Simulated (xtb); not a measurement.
**triplet GeSi2NH9 at 3 levels**

We compute a comparison of 3 runs (GFN2-xTB, GFN0-xTB, GFN1-xTB) of triplet GeSi2NH9. 

The results are computed with xtb 6.7.1.

9 further runs of the same task are left out: 9 set aside as unsound or not needed.

## (1) Starting point

GeSi2NH9: 13 atoms, total charge 0, spin state triplet. SMILES of the parent species: `[SiH3]N[SiH2][GeH3]`. Geometry: a GFN2-xTB relaxation, a rough one for these elements and not checked as a minimum. This is one conformer, not always the lowest. That shape belongs to the parent species and isn't relaxed for this state.

Bond lengths: Si1–N2 1.734 Å, N2–Si3 1.727 Å, Si3–Ge4 2.330 Å, Si1–H5 1.460 Å, Si1–H6 1.467 Å, Si1–H7 1.462 Å, N2–H8 1.008 Å, Si3–H9 1.465 Å, Si3–H10 1.471 Å, Ge4–H11 1.505 Å, Ge4–H12 1.501 Å, Ge4–H13 1.502 Å. Some angles: Si1–N2–Si3 128.5°, N2–Si3–Ge4 106.7°, Si1–N2–H8 114.7°, Si3–N2–H8 115.2°, N2–Si1–H5 106.7°, N2–Si1–H6 111.1°, N2–Si1–H7 105.3°, N2–Si3–H9 107.5°, N2–Si3–H10 111.5°, Ge4–Si3–H9 112.2°.

## (2) Energy and forces at GFN2-xTB (run 1)

File xcontrol:

```
$chrg 0
$spin 2
$end
```

File mol.xyz:

```xyz
13
start
Si    -1.14187     2.24378     0.07442
N     -0.66067     0.57934     0.01521
Si     0.92407    -0.07501    -0.19450
Ge     0.74272    -2.37808     0.10606
H     -0.23528     2.90892     1.00531
H     -1.04934     2.86899    -1.24976
H     -2.52580     2.22805     0.54491
H     -1.41579    -0.07273    -0.12772
H      1.79450     0.54693     0.80609
H      1.46637     0.24139    -1.52482
H     -0.32824    -3.07102    -0.69329
H      1.97288    -3.15672    -0.26013
H      0.45646    -2.86383     1.49823
```

Started as:

```console
$ xtb mol.xyz --grad --json --input xcontrol > out.txt 2> xtb.err
```

Log:

```text
* xtb version 6.7.1
[...]
          :  # basis functions                  43          :
[...]
          :  # electrons                        26          :
[...]
          :  Hamiltonian                  GFN2-xTB          :
[...]
          :  net charge                          0          :
          :  unpaired electrons                  2          :
[...]
   *** convergence criteria satisfied after 21 iterations ***
[...]
         ::                     SUMMARY                     ::
         :::::::::::::::::::::::::::::::::::::::::::::::::::::
         :: total energy             -12.761061136203 Eh    ::
         :: gradient norm              0.054432719513 Eh/a0 ::
         :: HOMO-LUMO gap              0.575158712469 eV    ::
         ::.................................................::
         :: SCC energy               -12.880311923791 Eh    ::
         :: -> isotropic ES            0.023703912611 Eh    ::
         :: -> anisotropic ES          0.003889034909 Eh    ::
         :: -> anisotropic XC         -0.000886017990 Eh    ::
         :: -> dispersion             -0.008963387383 Eh    ::
         :: repulsion energy           0.119250787587 Eh    ::
         :: add. restraining           0.000000000000 Eh    ::
         :: total charge               0.000000000001 e     ::
         :::::::::::::::::::::::::::::::::::::::::::::::::::::
[...]
        14        1.0000           -0.2008496              -5.4654 (HOMO)
        15        0.0000           -0.1797129              -4.8902 (LUMO)
[...]
     #   Z          covCN         q      C6AA      α(0)
     1  14          3.668     0.431    99.096    19.077
     2   7          2.500    -0.410    30.703     8.229
     3  14          3.685     0.378   100.315    19.187
     4  32          3.749     0.081   170.164    23.416
     5   1          0.919    -0.117     6.212     3.898
     6   1          0.917    -0.107     5.800     3.767
     7   1          0.919    -0.114     6.075     3.855
     8   1          0.862     0.139     1.475     1.902
     9   1          0.918    -0.089     5.180     3.559
    10   1          0.916    -0.053     4.161     3.190
    11   1          0.937    -0.054     4.196     3.203
    12   1          0.938    -0.040     3.855     3.070
    13   1          0.937    -0.046     3.981     3.119
[...]
          | TOTAL ENERGY              -12.761061136203 Eh   |
          | GRADIENT NORM               0.054432719513 Eh/α |
          | HOMO-LUMO GAP               0.575158712469 eV   |
           -------------------------------------------------
[...]
```

Standard error:

```text
normal termination of xtb
```

Wall time 0.03 s (1 thread of Arm Neoverse V2, shared host).

## (3) Energy and gradient at GFN0-xTB (run 2)

File geom.xyz:

```xyz
13

Si    -1.141870     2.243780     0.074420
N     -0.660670     0.579340     0.015210
Si     0.924070    -0.075010    -0.194500
Ge     0.742720    -2.378080     0.106060
H     -0.235280     2.908920     1.005310
H     -1.049340     2.868990    -1.249760
H     -2.525800     2.228050     0.544910
H     -1.415790    -0.072730    -0.127720
H      1.794500     0.546930     0.806090
H      1.466370     0.241390    -1.524820
H     -0.328240    -3.071020    -0.693290
H      1.972880    -3.156720    -0.260130
H      0.456460    -2.863830     1.498230
```

Started as:

```console
$ xtb geom.xyz --uhf 2 --gfn 0 --json --grad --parallel 1 | tee out.txt
```

Log:

```text
* xtb version 6.7.1
[...]
          :  # basis functions                  52          :
[...]
          :  # electrons                        26          :
[...]
 Zeroth order Hamiltonian       ...        0 min,  0.000 sec ( 12.758%)
[...]
         ::                     SUMMARY                     ::
         :::::::::::::::::::::::::::::::::::::::::::::::::::::
         :: total energy             -13.576534414636 Eh    ::
         :: gradient norm              0.071240715910 Eh/a0 ::
         :: HOMO-LUMO gap              0.295691201527 eV    ::
         ::.................................................::
         :: H0 energy                -13.497106733386 Eh    ::
         :: repulsion energy           0.144262328347 Eh    ::
         :: electrostat energy        -0.220148379609 Eh    ::
         :: -> Gsolv                   0.000000000000 Eh    ::
         ::    -> Gsasa                0.000000000000 Eh    ::
         ::    -> Gshift               0.000000000000 Eh    ::
         :: dispersion energy         -0.003541629988 Eh    ::
         :: short-range corr.          0.000000000000 Eh    ::
         :: add. restraining           0.000000000000 Eh    ::
         :: total charge               0.000000000000 e     ::
         :::::::::::::::::::::::::::::::::::::::::::::::::::::
[...]
        14        0.9967           -0.2475290              -6.7356 (HOMO)
        15        0.0033           -0.2366625              -6.4399 (LUMO)
[...]
     #   Z          covCN         q      C6AA      α(0)
     1  14          3.668     0.665   132.057    21.254
     2   7          2.500    -1.201    62.455    11.828
     3  14          3.685     0.542   135.999    21.562
     4  32          3.749     0.541   175.797    23.645
     5   1          0.919    -0.092     5.290     3.597
     6   1          0.917    -0.102     5.647     3.717
     7   1          0.919    -0.102     5.620     3.708
     8   1          0.862     0.383     0.511     1.120
     9   1          0.918    -0.095     5.404     3.636
    10   1          0.916    -0.106     5.794     3.765
    11   1          0.937    -0.141     7.244     4.208
    12   1          0.938    -0.153     7.839     4.377
    13   1          0.937    -0.138     7.099     4.166
[...]
          | TOTAL ENERGY              -13.576534414636 Eh   |
          | GRADIENT NORM               0.071240715910 Eh/α |
          | HOMO-LUMO GAP               0.295691201527 eV   |
           -------------------------------------------------
[...]
```

Standard error:

```text
normal termination of xtb
```

Wall time 0.021 s (1 thread of Arm Neoverse V2, shared host).

## (4) Energy and gradient at GFN1-xTB (run 3)

File detailed.inp:

```
$chrg 0
$spin 2
$end
```

File struc.tmol:

```
$coord
     -2.157821569926      4.240129683913      0.140633418195  si
     -1.248485358757      1.094793933041      0.028742734356  n
      1.746239219983     -0.141748356608     -0.367551731240  si
      1.403537387282     -4.493919902450      0.200424352778  ge
     -0.444614762602      5.497062118446      1.899760570348  h
     -1.982965211615      5.421605354290     -2.361704121512  h
     -4.773070245580      4.210404291972      1.029730662570  h
     -2.675455349984     -0.137439781044     -0.241355820637  h
      3.391113530641      1.033547909342      1.523289331800  h
      2.771037697367      0.456160989223     -2.881492189352  h
     -0.620283703147     -5.803386723248     -1.310128224942  h
      3.728202876752     -5.965336252129     -0.491574456799  h
      0.862584386847     -5.411854367487      2.831244371698  h
$end
```

Started as:

```console
$ xtb --json --grad --input detailed.inp --gfn1 -P 1 -- struc.tmol | tee xtb.out
```

Log:

```text
* xtb version 6.7.1
[...]
          :  # basis functions                  52          :
[...]
          :  # electrons                        26          :
[...]
          :  Hamiltonian                  GFN1-xTB          :
[...]
          :  net charge                          0          :
          :  unpaired electrons                  2          :
[...]
   *** convergence criteria satisfied after 14 iterations ***
[...]
         ::                     SUMMARY                     ::
         :::::::::::::::::::::::::::::::::::::::::::::::::::::
         :: total energy             -13.329695049424 Eh    ::
         :: gradient norm              0.050421296405 Eh/a0 ::
         :: HOMO-LUMO gap              0.439738086913 eV    ::
         ::.................................................::
         :: SCC energy               -13.447951363840 Eh    ::
         :: -> electrostatic           0.025949247655 Eh    ::
         :: repulsion energy           0.123128462210 Eh    ::
         :: dispersion energy         -0.004872147794 Eh    ::
         :: halogen bond corr.         0.000000000000 Eh    ::
         :: add. restraining           0.000000000000 Eh    ::
         :: total charge              -0.000000000000 e     ::
         :::::::::::::::::::::::::::::::::::::::::::::::::::::
[...]
        14        0.9998           -0.2424253              -6.5967 (HOMO)
        15        0.0002           -0.2262653              -6.1570 (LUMO)
[...]
     #   Z sym  total        # sym  WBO       # sym  WBO       # sym  WBO
 ---------------------------------------------------------------------------
     1  14      4.280 --     2      1.179     7      0.938     5      0.938
                             6      0.928     3      0.176
     2   7      3.390 --     3      1.214     1      1.179     8      0.859
     3  14      4.334 --     2      1.214     4      1.020     9      0.881
                            10      0.863     1      0.176
     4  32      4.012 --     3      1.020    13      0.910    11      0.903
                            12      0.897
     5   1      0.989 --     1      0.938
     6   1      0.982 --     1      0.928
     7   1      0.990 --     1      0.938
     8   1      1.007 --     2      0.859
     9   1      0.995 --     3      0.881
    10   1      0.993 --     3      0.863
[...]
          | TOTAL ENERGY              -13.329695049424 Eh   |
          | GRADIENT NORM               0.050421296405 Eh/α |
          | HOMO-LUMO GAP               0.439738086913 eV   |
           -------------------------------------------------
[...]
```

Standard error:

```text
normal termination of xtb
```

Run time: 0.03 s. Hardware: 1 thread of Arm Neoverse V2, shared host.

## (5) Overview of the runs

```tsv
run	level	energy (Eh)	dipole moment (D)	HOMO energy (eV)	LUMO energy (eV)	wall time
1	GFN2-xTB	-12.761061	1.40	-5.47	-4.89	0.03 s
2	GFN0-xTB	-13.576534	6.33	-6.74	-6.44	0.021 s
3	GFN1-xTB	-13.329695	2.00	-6.60	-6.16	0.03 s
```

## (6) Results

```
                          quantity          value
               run 3: total energy   -13.32970 Eh
              run 3: dipole moment         2.00 D
run 3: HOMO energy (partly filled)       -6.60 eV
                run 3: LUMO energy       -6.16 eV
          run 3: dispersion energy  -12.79 kJ/mol
   run 3: largest force on an atom     1.757 eV/Å
```

**Reading.** The dipole moment (its size) runs from 1.40 D (GFN2-xTB) to 6.33 D (GFN0-xTB). Force-field and semi-empirical energies have zeros of their own, so their totals don't compare. All runs together took 0.081 s, the longest 0.03 s.
